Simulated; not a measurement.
# Os2W: what a guessed cell relaxes into, part 2 of 2

Where does this trial cell of Os2W go when cell and atoms are let free?

DFT PBE, scalar-relativistic, plane waves, PAW.

## Step 4: Full relaxation

The end of the coarse run is made exact in the group found at a tolerance of 0.06 Å and reduced to its primitive cell.

Contents of input.yaml:

```yaml
crystal:
  lattice:
    - [0.0, 2.9830444875, 2.9830444875]
    - [2.9830444875, 0.0, 2.9830444875]
    - [2.9830444875, 2.9830444875, 0.0]
  atoms:
    - { symbol: Os, position: [0.25, 0.25, 0.25] }
    - { symbol: Os, position: [0.75, 0.75, 0.75] }
    - { symbol: W, position: [0.0, 0.0, 0.0] }
basis:
  ecutwfc: 420
kpoints:
  mp_grid: { grid: [14, 14, 14] }
hamiltonian:
  xc: pbe
scf:
  occupations: { method: gaussian, width: 0.1 }
output:
  forces: true
  stress: true
  eigenvalues: true
relax:
  adjacent_minimum: "off"
  f_tol: 0.01
  max_steps: 80
  cell: { stress_tol: 0.05 }
```

Started as:

```console
$ dft run input.yaml --threads 1 --pin off --max-ram 2048MiB --backend cpu --events-out ev --progress --plain --runs-dir out
```

Log:

```text
Warning: RAYON_NUM_THREADS=1 ignored (pool sized by the plan → 1); use --threads N
Engine: dft, aarch64-unknown-linux-gnu
Pseudopotentials: kind: paw
Pseudopotential: Os, paw, valence charge 16, recommended cutoff 420 eV (normal), Os.paw
Pseudopotential: W, paw, valence charge 14, recommended cutoff 420 eV (normal), W.paw
Functional definition: PBE
  parameter kappa = 0.804
  parameter beta = 0.06672455060314922
  exchange = pbe_x(kappa = kappa, mu = beta*pi^2/3)
  correlation = pbe_c(beta = beta)
Crystal: 3 atoms, lattice volume = 53.090 Å³
Basis set: ecut = 420 eV, 1037 PW (Γ), exchange–correlation on 60×60×60 points (8 copies of the dense FFT grid, shifted against one another)
Bands: 28, of which v1, the nominal top of the filled ones, is band 23 counted from 1 (22 counted from 0)
Symmetry: 48 space group operations
Space group: Fm-3m (ITA 225), of the structure as read, at distance tolerance 3.8e-5 Å
k-points: 104 of 2744
Non-local potential: Os, projectors of the file, l = 0: 3, l = 1: 2, l = 2: 2, l = 3: 1
Non-local potential: W, projectors of the file, l = 0: 3, l = 1: 2, l = 2: 2, l = 3: 1
PAW form: soft (Blöchl's): semilocal exchange-correlation on the pseudo side does not see the compensation charge
PAW one-centre angular grid: Os, 590 points (default); XC on 64 Gauss nodes
PAW one-centre angular grid: W, 590 points (default); XC on 64 Gauss nodes
Initial density: superposition of atomic densities (neutral atoms: chi_scale 0, normalization atom), corrected by the library's trained network
Initial wavefunctions: pseudopotential atomic-orbital guess
Functional: x = pbe(κ = 0.804, μ = 0.2195149727645171), c = pbe(β = 0.06672455060314922)
SCF iter   1: F=—  HF=-33151.999842 eV  |F-HF|=—  |Δ(HF+E_count)|=         —  Δρ=5.36e-3  dr2=1.57e-2  ethr=1.77e-3  ⟨swp⟩=5.7  Hψ=10896  notcnv=0
preconditioner: auto → LDOS  [metal: Δε(μ)=0.004 eV  Ē_g=5.173 eV  σ=0.100 eV  W_gap=0.02  n_scr=14 (ndim 8)  ℏωp=23.9 eV  f_vac=0.016  D(μ)=3.63/eV (n_scr^D=50)  β→1.0]
SCF iter   2: F=—  HF=-33152.000941 eV  |F-HF|=—  |Δ(HF+E_count)|=   1.10e-3  Δρ=1.20e-3  dr2=9.03e-4  ethr=3.40e-5  ⟨swp⟩=2.0  Hψ=4815  notcnv=0  defer=1
SCF iter   3: F=—  HF=-33152.001091 eV  |F-HF|=—  |Δ(HF+E_count)|=   1.51e-4  Δρ=2.81e-4  dr2=7.76e-5  ethr=1.96e-6  ⟨swp⟩=2.0  Hψ=3833  notcnv=0  defer=1
SCF iter   4: F=—  HF=-33152.001094 eV  |F-HF|=—  |Δ(HF+E_count)|=   3.06e-6  Δρ=1.35e-4  dr2=1.03e-5  ethr=1.69e-7  ⟨swp⟩=2.0  Hψ=3871  notcnv=0  defer=1
SCF iter   5: F=—  HF=-33152.001092 eV  |F-HF|=—  |Δ(HF+E_count)|=   2.07e-6  Δρ=3.79e-5  dr2=6.41e-7  ethr=2.25e-8  ⟨swp⟩=2.0  Hψ=3903  notcnv=0  defer=1
SCF iter   6: F=-33152.001092 eV  HF=-33152.001092 eV  |F-HF|=2.35e-8  |Δ(HF+E_count)|=   7.05e-8  Δρ=8.57e-6  dr2=4.48e-8  ethr=2.17e-10  ⟨swp⟩=6.6  Hψ=11597  notcnv=0
SCF 1 converged in 6 iterations: F = -33152.001092 eV  dr2 = 4.48e-8
relax step   1: F+E_penalty+E_count = -33152.00109210 eV  Δ(F+E_penalty+E_count) = +0.000e0 eV  max|allowed force component| = 2.313e-18 eV/Å  Δτ_max = 0.0000 Å  P = -0.150 GPa  Ω = 53.090 Å³  (6 SCF iters, dr2 threshold 1.00e-7 eV, accepted)
Crystal: 3 atoms, lattice volume = 53.004 Å³
Initial density: handed on by an earlier stage of this run
Initial wavefunctions: those handed on with the density
iter 1 solved again at ethr=2.72e-8 eV; its pass at ethr=3.10e-3 eV (dr2=1.25e-5 eV) is discarded
SCF iter   1: F=—  HF=-33152.001099 eV  |F-HF|=—  |Δ(HF+E_count)|=         —  Δρ=1.11e-4  dr2=1.12e-5  ethr=2.72e-8  ⟨swp⟩=2.0  Hψ=13037  notcnv=0
preconditioner: auto → Kerker (q_TF=auto, 2.665 Å⁻¹)  [metal: Δε(μ)=0.007 eV  Ē_g=5.170 eV  σ=0.100 eV  W_gap=0.04  n_scr=14 (ndim 8)  ℏωp=23.9 eV  f_vac=0.008  D(μ)=3.66/eV (n_scr^D=50)]
SCF iter   2: F=—  HF=-33152.001097 eV  |F-HF|=—  |Δ(HF+E_count)|=   2.75e-6  Δρ=5.99e-5  dr2=3.30e-6  ethr=2.43e-8  ⟨swp⟩=1.0  Hψ=2912  notcnv=0
SCF iter   3: F=—  HF=-33152.001096 eV  |F-HF|=—  |Δ(HF+E_count)|=   4.20e-7  Δρ=1.36e-5  dr2=2.05e-7  ethr=7.16e-9  ⟨swp⟩=2.1  Hψ=3477  notcnv=0
iter 4 did not close the SCF: its close was put off for the readings that it lacked (scf_convergence_deferred on its scf_iter line)
SCF iter   4: F=-33152.001096 eV  HF=-33152.001096 eV  |F-HF|=2.28e-9  |Δ(HF+E_count)|=   1.35e-8  Δρ=4.41e-6  dr2=1.28e-8  ethr=4.46e-10  ⟨swp⟩=2.0  Hψ=4017  notcnv=0
iter 5 did not close the SCF: its close was put off for the readings that it lacked (scf_convergence_deferred on its scf_iter line)
SCF iter   5: F=-33152.001096 eV  HF=-33152.001096 eV  |F-HF|=8.51e-10  |Δ(HF+E_count)|=   6.10e-9  Δρ=1.08e-6  dr2=7.99e-10  ethr=2.77e-11  ⟨swp⟩=2.0  Hψ=3816  notcnv=0
SCF iter   6: F=-33152.001096 eV  HF=-33152.001096 eV  |F-HF|=3.64e-11  |Δ(HF+E_count)|=  9.82e-10  Δρ=1.97e-7  dr2=1.49e-11  ethr=1.74e-12  ⟨swp⟩=1.2  Hψ=7380  notcnv=0
SCF 2 converged in 6 iterations: F = -33152.001096 eV  dr2 = 1.49e-11
relax step   2: F+E_penalty+E_count = -33152.00109614 eV  Δ(F+E_penalty+E_count) = -4.042e-6 eV  max|allowed force component| = 5.599e-17 eV/Å  Δτ_max = 0.0000 Å  P = +0.276 GPa  Ω = 53.004 Å³  energy of the carried Pulay correction = +3.734e-5 eV  (6 SCF iters, dr2 threshold 5.61e-8 eV, rejected (line search))
Crystal: 3 atoms, lattice volume = 53.059 Å³
iter 1 solved again at ethr=1.21e-8 eV; its pass at ethr=3.10e-3 eV (dr2=5.59e-6 eV) is discarded
SCF iter   1: F=—  HF=-33152.001120 eV  |F-HF|=—  |Δ(HF+E_count)|=         —  Δρ=7.32e-5  dr2=4.93e-6  ethr=1.21e-8  ⟨swp⟩=2.0  Hψ=13035  notcnv=0
preconditioner: auto → Kerker (q_TF=auto, 2.664 Å⁻¹)  [metal: Δε(μ)=0.007 eV  Ē_g=5.164 eV  σ=0.100 eV  W_gap=0.04  n_scr=14 (ndim 8)  ℏωp=23.9 eV  f_vac=0.009  D(μ)=3.66/eV (n_scr^D=50)]
SCF iter   2: F=—  HF=-33152.001118 eV  |F-HF|=—  |Δ(HF+E_count)|=   2.33e-6  Δρ=4.03e-5  dr2=1.51e-6  ethr=1.07e-8  ⟨swp⟩=1.0  Hψ=2912  notcnv=0
SCF iter   3: F=—  HF=-33152.001119 eV  |F-HF|=—  |Δ(HF+E_count)|=   1.54e-6  Δρ=9.61e-6  dr2=1.03e-7  ethr=3.29e-9  ⟨swp⟩=2.1  Hψ=3521  notcnv=0
SCF iter   4: F=—  HF=-33152.001119 eV  |F-HF|=—  |Δ(HF+E_count)|=   5.82e-9  Δρ=3.11e-6  dr2=6.01e-9  ethr=2.24e-10  ⟨swp⟩=2.0  Hψ=4019  notcnv=0
SCF iter   5: F=—  HF=-33152.001119 eV  |F-HF|=—  |Δ(HF+E_count)|=   3.09e-9  Δρ=7.58e-7  dr2=3.96e-10  ethr=1.31e-11  ⟨swp⟩=2.0  Hψ=3811  notcnv=0
SCF iter   6: F=-33152.001119 eV  HF=-33152.001119 eV  |F-HF|=1.46e-11  |Δ(HF+E_count)|=  4.80e-10  Δρ=1.37e-7  dr2=7.26e-12  ethr=1.00e-12  ⟨swp⟩=5.1  Hψ=14115  notcnv=0
SCF 3 converged in 6 iterations: F = -33152.001119 eV  dr2 = 7.26e-12
relax step   3: F+E_penalty+E_count = -33152.00111945 eV  Δ(F+E_penalty+E_count) = -2.735e-5 eV  max|allowed force component| = 9.637e-17 eV/Å  Δτ_max = 0.0000 Å  P = -0.000 GPa  Ω = 53.059 Å³  energy of the carried Pulay correction = +1.316e-5 eV  (6 SCF iters, accepted)
Initial wavefunctions: pseudopotential atomic-orbital guess (no wavefunctions were taken with the density)
iter 1 solved again at ethr=1.71e-7 eV; its pass at ethr=3.10e-3 eV (dr2=7.87e-5 eV) is discarded
SCF iter   1: F=—  HF=-33152.001103 eV  |F-HF|=—  |Δ(HF+E_count)|=         —  Δρ=2.52e-6  dr2=6.12e-10  ethr=1.71e-7  ⟨swp⟩=4.2  Hψ=18918  notcnv=0
eigensolver tolerance schedule: the retry pair's looser diagonalisation over-reported the residual by 128595.71 of it (diagonalisation noise at an unbounded share of the residual, at the tolerance the schedule requests for it); recorded, not acted on — ethr = c·dr2/N_el stays at c = 1.0e-1
preconditioner: auto → Kerker (q_TF=auto, 2.664 Å⁻¹)  [metal: Δε(μ)=0.006 eV  Ē_g=5.164 eV  σ=0.100 eV  W_gap=0.04  n_scr=14 (ndim 8)  ℏωp=23.9 eV  f_vac=0.009  D(μ)=3.66/eV (n_scr^D=50)]
SCF iter   2: F=—  HF=-33152.001100 eV  |F-HF|=—  |Δ(HF+E_count)|=   3.49e-6  Δρ=1.22e-6  dr2=1.81e-10  ethr=1.33e-12  ⟨swp⟩=4.2  Hψ=7949  notcnv=0
iter 3 did not close the SCF: its close was put off for the readings that it lacked (scf_convergence_deferred on its scf_iter line)
SCF iter   3: F=-33152.001100 eV  HF=-33152.001100 eV  |F-HF|=0.00e0  |Δ(HF+E_count)|=  7.28e-12  Δρ=4.77e-7  dr2=2.36e-11  ethr=1.00e-12  ⟨swp⟩=1.0  Hψ=2912  notcnv=0
iter 4 did not close the SCF: its close was put off for the readings that it lacked (scf_convergence_deferred on its scf_iter line)
SCF iter   4: F=-33152.001100 eV  HF=-33152.001100 eV  |F-HF|=2.18e-11  |Δ(HF+E_count)|=  1.46e-11  Δρ=3.55e-8  dr2=3.51e-13  ethr=1.00e-12  ⟨swp⟩=1.0  Hψ=2912  notcnv=0
iter 5 did not close the SCF: its close was put off for the readings that it lacked (scf_convergence_deferred on its scf_iter line)
SCF iter   5: F=-33152.001100 eV  HF=-33152.001100 eV  |F-HF|=1.46e-11  |Δ(HF+E_count)|=  1.46e-11  Δρ=8.08e-9  dr2=2.93e-14  ethr=1.00e-12  ⟨swp⟩=1.0  Hψ=2912  notcnv=0
iter 6 did not close the SCF: its close was put off for the readings that it lacked (scf_convergence_deferred on its scf_iter line)
SCF iter   6: F=-33152.001100 eV  HF=-33152.001100 eV  |F-HF|=2.18e-11  |Δ(HF+E_count)|=  1.46e-11  Δρ=2.50e-9  dr2=3.52e-15  ethr=1.00e-12  ⟨swp⟩=1.0  Hψ=2912  notcnv=0
SCF iter   7: F=-33152.001100 eV  HF=-33152.001100 eV  |F-HF|=2.91e-11  |Δ(HF+E_count)|=  2.91e-11  Δρ=6.38e-10  dr2=3.12e-16  ethr=1.00e-12  ⟨swp⟩=3.2  Hψ=7953  notcnv=0
SCF 4 converged in 7 iterations: F = -33152.001100 eV  dr2 = 3.12e-16
relax step   4: F+E_penalty+E_count = -33152.00109975 eV  Δ(F+E_penalty+E_count) = +1.970e-5 eV  max|allowed force component| = 9.714e-17 eV/Å  Δτ_max = 0.0000 Å  P = -0.000 GPa  Ω = 53.059 Å³  stress off target by 2.70e-5 GPa  SCF on the basis re-selected at this cell (its energy is not comparable with the rows above)  (7 SCF iters)
basis re-selected at this cell: Δ(F+E_penalty+E_count) = +1.970e-5 eV, ΔP = +0.000 GPa vs the last step (what re-selecting the basis moved, of the pressure what is left beyond the Pulay correction that the steps carried, after the strain that the cell walked since its last selection, with what the two solves' SCF thresholds leave and, on support functions, any second-order correction that the steps lacked; it is no measure of the basis error at this ecutwfc). This SCF's stress stands 2.70e-5 GPa from its target on what of the cell is left free (relax.cell.stress_tol is 5.00e-2 GPa) and its largest allowed force component is 9.71e-17 eV/Å (relax.f_tol is 1.00e-2 eV/Å): within both
SCF converged after 7 iterations
Free energy (F): -33152.001100 eV
Harris-Foulkes:  -33152.001100 eV  (|F-HF|=2.91e-11)
Internal energy: -33151.982792 eV  (E = F + TS)
E sigma→0 (E₀):  -33151.991946 eV
Entropy (-TS):   -0.018308 eV (-6.103 meV/atom)
Fermi energy:    19.206973 eV
--- Per-component energies (eV) ---
  E_band       = -442.465438
  E_kinetic    = 1571.466614
  E_local      = -3092.396462  (includes V_loc(G=0)·N_el)
  E_nonlocal   = -2.507937
  E_hartree    = 1214.019089
  E_xc         = -797.760518
  E_vxc        = -803.296326  (∫ρ·V_xc dr)
  E_paw        = -26585.984721  (= ΣΔE_a)
  E_vpaw       = -543.769286  (= ΣTr[D̂ρ^β])
  E_aug_tail   = -0.000219  (compensation charges beyond the density's cutoff)
  E_ewald      = -5458.818638
  E_smearing   = -0.018308  (= −TS)
  E_closure    = 0.000000  (closes the sum)
  Σ components = -33152.001100   (vs F -33152.001100, Δ=0.00e0)
--- Forces (eV/Å), atoms counted from 1 ---
  atom   1  Os    -0.00000000    -0.00000000    -0.00000000
  atom   2  Os     0.00000000     0.00000000     0.00000000
  atom   3  W      0.00000000    -0.00000000     0.00000000
  max |Σ_I F_I| component: 1.10e-29 eV/Å
--- Stress (GPa, compression-positive) ---
       -0.000027       0.000000       0.000000
        0.000000      -0.000027      -0.000000
        0.000000      -0.000000      -0.000027
  P = ⅓ Tr σ = -0.0000 GPa (-0.000 kbar)
--- Band table (eV; the first three rows and the last of 104) ---
  k-point 0: bands = ["-66.4400", "-66.4129", "-54.6424", "-25.9681", "-25.9681", "-25.9681", "-25.8099", "-25.8099", "-25.8099", "-18.9176", "-18.9176", "-18.9176", "10.6739", "14.0647", "14.0647", "15.9923", "15.9923", "15.9923", "16.8558", "16.8558", "16.8558", "20.9687", "20.9687", "20.9687", "21.3053", "21.3053", "22.2798", "22.2798"]
  k-point 1: bands = ["-66.4396", "-66.4132", "-54.6425", "-25.9678", "-25.9664", "-25.9664", "-25.8121", "-25.8121", "-25.8101", "-18.9180", "-18.9168", "-18.9168", "10.7655", "14.1110", "14.1110", "15.8510", "15.9911", "15.9911", "16.8627", "16.8627", "16.9845", "20.6673", "20.6673", "20.7078", "21.5480", "21.5480", "22.2385", "22.2385"]
  k-point 2: bands = ["-66.4386", "-66.4142", "-54.6427", "-25.9660", "-25.9615", "-25.9615", "-25.8185", "-25.8185", "-25.8117", "-18.9194", "-18.9146", "-18.9146", "11.0345", "14.2483", "14.2483", "15.5977", "15.9785", "15.9785", "16.8932", "16.8932", "17.1795", "20.0763", "20.1933", "20.1933", "21.7988", "21.7988", "22.1755", "22.1755"]
  k-point 103: bands = ["-66.4271", "-66.4251", "-54.6447", "-26.0326", "-25.9939", "-25.9274", "-25.8725", "-25.7680", "-25.7617", "-18.9269", "-18.9112", "-18.8847", "13.9581", "14.0977", "14.5317", "15.0079", "16.0806", "16.5904", "17.0896", "17.5146", "17.5862", "17.8510", "19.0366", "19.8057", "21.3282", "21.6273", "22.0634", "22.5887"]
--- Relaxed structure (3 steps of the walk, 2 accepted, 1 SCFs on fresh bases) ---
  F+E_penalty+E_count = -33152.00109975 eV   max|allowed force component| = 9.714e-17 eV/Å   (the final SCF, on the basis selected at the relaxed cell)
  cell:  # Å, volume = 53.0594 Å³
    - [3.3119918213821335e-34, 2.9824797298663, 2.9824797298663]
    - [2.9824797298663, 1.4330733842518848e-34, 2.9824797298663]
    - [2.9824797298663, 2.9824797298663, 6.687675793175463e-35]
  atoms:
    - { symbol: Os, position: [0.25, 0.25, 0.25] }
    - { symbol: Os, position: [0.7500000000000001, 0.7500000000000001, 0.7500000000000001] }
    - { symbol: W, position: [5.411738181894195e-36, -1.8319346725764812e-36, 8.910978598536459e-36] }
```

Run time: 24 s. Hardware: 1 thread of Arm Neoverse V2, shared host; peak memory 0.42 GiB.

Step by step:

| step | energy from step 1 (eV/cell) | largest force component (eV/Å) | pressure (GPa) | volume (Å³) |
| --- | --- | --- | --- | --- |
| 1 | 0.0000 | 0.0000 | -0.15 | 53.09 |
| 2 | 0.0000 | 0.0000 | 0.28 | 53.00 |
| 3 | 0.0000 | 0.0000 | 0.00 | 53.06 |
| 4 | 0.0000 | 0.0000 | 0.00 | 53.06 |

Step 1 is the start. Step 4 repeats the geometry before it on a plane-wave basis chosen anew for that cell, so its energy need not be comparable with the rows above. Step 2 was tried and not accepted.

Lengths and angles in the start's conventional setting:

|  | before | after | change |
| --- | --- | --- | --- |
| a (Å) | 5.966 | 5.965 | 0.0 % |
| b (Å) | 5.966 | 5.965 | 0.0 % |
| c (Å) | 5.966 | 5.965 | 0.0 % |
| volume (Å³/atom) | 17.70 | 17.69 | -0.1 % |
| shortest distance (Å) | 2.583 | 2.583 | 0.0 % |
| space group (0.01 Å) | Fm-3m | Fm-3m | same |

The run keeps the 48 symmetry operations of the start, so it could not have lowered the symmetry.

## Step 5: Variant: mp_grid.grid [18, 18, 18], xc pbesol, ecutwfc left out

Contents of input.yaml:

```yaml
crystal:
  lattice:
    - [0.0, 2.9824797299, 2.9824797299]
    - [2.9824797299, 0.0, 2.9824797299]
    - [2.9824797299, 2.9824797299, 0.0]
  atoms:
    - { symbol: Os, position: [0.25, 0.25, 0.25] }
    - { symbol: Os, position: [0.75, 0.75, 0.75] }
    - { symbol: W, position: [0.0, 0.0, 0.0] }
kpoints:
  mp_grid: { grid: [18, 18, 18] }
hamiltonian:
  xc: pbesol
scf:
  occupations: { method: gaussian, width: 0.1 }
output:
  forces: true
  eigenvalues: true
  stress: true
```

Started as:

```console
$ dft run input.yaml --threads 1 --pin off --max-ram 2048MiB --backend cpu --events-out ev --progress --plain --runs-dir out
```

Log, shortened:

```text
Warning: RAYON_NUM_THREADS=1 ignored (pool sized by the plan → 1); use --threads N
[...]
[... 3 set-up lines as earlier in the session ...]
Functional definition: PBEsol
[...]
Crystal: 3 atoms, lattice volume = 53.059 Å³
Basis set: ecut = 420 eV, 1037 PW (Γ), exchange–correlation on 60×60×60 points (8 copies of the dense FFT grid, shifted against one another)
Bands: 28, of which v1, the nominal top of the filled ones, is band 23 counted from 1 (22 counted from 0)
[... 2 set-up lines as earlier in the session ...]
k-points: 195 of 5832
[...]
SCF iter   1: F=—  HF=-32756.455146 eV  |F-HF|=—  |Δ(HF+E_count)|=         —  Δρ=6.98e-3  dr2=2.51e-2  ethr=1.77e-3  ⟨swp⟩=5.6  Hψ=20350  notcnv=0
[...]
SCF iter   7: F=-32756.451604 eV  HF=-32756.451604 eV  |F-HF|=7.39e-10  |Δ(HF+E_count)|=   3.42e-8  Δρ=1.66e-6  dr2=1.05e-9  ethr=2.17e-10  ⟨swp⟩=5.6  Hψ=18962  notcnv=0
[...]
SCF converged after 7 iterations
Free energy (F): -32756.451604 eV
[...]
E sigma→0 (E₀):  -32756.443053 eV
Entropy (-TS):   -0.017102 eV (-5.701 meV/atom)
Fermi energy:    19.023858 eV
[...]
--- Forces (eV/Å), atoms counted from 1 ---
  atom   1  Os    -0.00000000     0.00000000     0.00000000
  atom   2  Os     0.00000000     0.00000000     0.00000000
  atom   3  W     -0.00000000     0.00000000    -0.00000000
[...]
--- Stress (GPa, compression-positive) ---
       -7.954295       0.000000       0.000000
        0.000000      -7.954295      -0.000000
        0.000000       0.000000      -7.954295
  P = ⅓ Tr σ = -7.9543 GPa (-79.543 kbar)
--- Band table (eV; the first three rows and the last of 195) ---
[...]
```

It took 9.4 s on 1 thread of Arm Neoverse V2, shared host; peak memory 0.48 GiB.

```csv
run,ending,energy change,pressure (GPa),gap (eV),force (eV/Å),cycles,time
step 4,converged,-,0.0,0.00,0.00,-,24 s
variant,converged,not comparable,-8.0,0.00,0.00,7,9.4 s
```

A change of functional puts the total energy on another scale; the pressure goes from 0.0 to -8.0 GPa. The k-point mesh changed too.

## Step 6: What came out

The summary covers parts 1 to 2. Changes of volume or cell count from the first structure of part 1.

| quantity | value |
| --- | --- |
| symmetry at the end (tolerance 0.05 Å) | space group Fm-3m (No. 225) |
| conventional cell | a = 5.965 Å, b = 5.965 Å, c = 5.965 Å, α = 90.00°, β = 90.00°, γ = 90.00° |
| volume | 17.69 Å³/atom |
| energy over the elements | +0.64 eV/atom |
| gap on the mesh | none (metal) |

The space group Fm-3m (No. 225) is kept, and the volume per atom grows by 37.8 % from the first guess. The formation energy is positive, so the separate elements lie lower. No finished test with a distortion of lower symmetry is shown, so the end may be a saddle point. The runs treat Os, W without spin-orbit coupling.
